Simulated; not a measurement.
# TiAlF5: one candidate of a structure search

The task: take a trial cell of TiAlF5 to zero force and stress.

Program: an electronic-structure code. Level of theory: DFT PBE, scalar-relativistic, plane waves, PAW. These are calculated values, not measurements.

1 further run of the same task is left out (it didn't finish).

### 1 The structure to begin with

Symmetry: P6/mmm, No. 191, hexagonal system. Conventional cell: a = 4.949 Å, b = 4.949 Å, c = 4.348 Å, α = 90.00°, β = 90.00°, γ = 120.00°. Ti (site symmetry 6/mmm) is surrounded by 2 Al at 2.17 Å. Al (site symmetry 6/mmm) has 2 Ti at 2.17 Å and 6 F at 2.47 Å as nearest neighbours. Around F (site symmetry mmm) lie 2 F at 1.43 Å. F (site symmetry -6m2) is surrounded by 3 F at 1.43 Å.

Structure file:

```cif
data_structure
_symmetry_space_group_name_H-M 'P 1'
_symmetry_Int_Tables_number 1
_cell_length_a 4.9494
_cell_length_b 4.9494
_cell_length_c 4.3484
_cell_angle_alpha 90.000
_cell_angle_beta 90.000
_cell_angle_gamma 120.000
_cell_volume 92.25
loop_
_atom_site_label
_atom_site_type_symbol
_atom_site_fract_x
_atom_site_fract_y
_atom_site_fract_z
_atom_site_occupancy
Ti1 Ti 0.00000 0.00000 0.50000 1
Al1 Al 0.00000 0.00000 0.00000 1
F1 F 0.50000 0.00000 0.00000 1
F2 F 0.00000 0.50000 0.00000 1
F3 F 0.50000 0.50000 0.00000 1
F4 F 0.33333 0.66667 0.00000 1
F5 F 0.66667 0.33333 0.00000 1
```

The cell is invented: random cell by space group and Wyckoff sites (P6/mmm, No. 191). Lengths come from tabulated atomic sizes and are only a guess.

### 2 A first look at the guess

input.yaml reads:

```yaml
crystal:
  lattice:
    - [4.94938268, 0.0, 0.0]
    - [-2.47469134, 4.28629114, 0.0]
    - [0.0, 0.0, 4.34837355]
  atoms:
    - { symbol: Ti, position: [0.0, 0.0, 0.5], spin: 1.0 }
    - { symbol: Al, position: [0.0, 0.0, 0.0] }
    - { symbol: F, position: [0.5, 0.0, 0.0] }
    - { symbol: F, position: [0.0, 0.5, 0.0] }
    - { symbol: F, position: [0.5, 0.5, 0.0] }
    - { symbol: F, position: [0.33333333, 0.66666667, 0.0] }
    - { symbol: F, position: [0.66666667, 0.33333333, 0.0] }
basis:
  ecutwfc: 420
kpoints:
  mp_grid: { grid: [6, 6, 4] }
hamiltonian:
  xc: pbe
scf:
  occupations: { method: gaussian, width: 0.1 }
  lower_state_search: "off"
output:
  forces: true
  stress: true
  eigenvalues: true
  populations: true
magnetization:
  spin_polarized: true
```

Started as:

```bash
$ dft run input.yaml --threads 1 --pin off --max-ram 2560MiB --backend cpu --events-out ev --progress --plain --runs-dir out
```

Standard output, shortened:

```text
[...]
SCF converged after 25 iterations
Magnetization: 3.7550 μB (26.8775 up, 23.1225 down)
Absolute magnetization: 3.7573 μB (∫|ρ↑−ρ↓|, with the PAW one-centre terms)
Spin contamination: 0.0591 ħ² per cell (⟨S²⟩ above its minimum at these occupations)
[...]
Free energy (F): -7044.756419 eV
[...]
E sigma→0 (E₀):  -7044.742449 eV
Entropy (-TS):   -0.027941 eV (-3.992 meV/atom)
Fermi energy:    7.413279 eV
[...]
--- Forces (eV/Å), atoms counted from 1 ---
  atom   1  Ti    -0.00000000     0.00000000     0.00000000
  atom   2  Al    -0.00000000     0.00000000     0.00000000
  atom   3  F      0.00000000    -0.00000000     0.00000000
  atom   4  F      0.00000000    -0.00000000     0.00000000
  atom   5  F      0.00000000     0.00000000     0.00000000
  atom   6  F      0.00000000    -0.00000000     0.00000000
  atom   7  F      0.00000000     0.00000000     0.00000000
[...]
--- Stress (GPa, compression-positive) ---
      122.925374       0.000000      -0.000000
        0.000000     122.925374      -0.000000
       -0.000000      -0.000000      44.572914
  P = ⅓ Tr σ = 96.8079 GPa (968.079 kbar)
--- Band table (eV; the first three rows and the last of 42) ---
[...]
--- Löwdin populations: 7 sites ---
  site symbol       q [e]    m [muB]
     0     Ti     11.6303     2.8540
     1     Al      3.0238     0.7324
     2      F      7.0956     0.0233
     3      F      7.0956     0.0233
     4      F      7.0956     0.0233
     5      F      6.9019     0.0005
     6      F      6.9019     0.0005
  spilling = 0.005110 (of n_electrons = 50.000000)
```

Run time: 20 s. Hardware: 1 thread of Arm Neoverse V2, shared host; peak memory 0.41 GiB.

Site by site:

| atom | moment in the atom's sphere (μB) | Löwdin electrons |
| --- | --- | --- |
| Ti1 | 1.60 | 11.63 |
| Al2 | 0.18 | 3.02 |
| F3 | 0.03 | 7.10 |
| F4 | 0.03 | 7.10 |
| F5 | 0.03 | 7.10 |
| F6 | 0.00 | 6.90 |
| F7 | 0.00 | 6.90 |

The Löwdin counts miss 0.26 of the 50 electrons, which the atomic orbitals do not span, so they are no charges.

From the probe: pressure 96.8 GPa, largest force 0.00 eV/Å, gap on this mesh none (metal). A cheap, loose relaxation comes first.

[end of part 1 of 3]
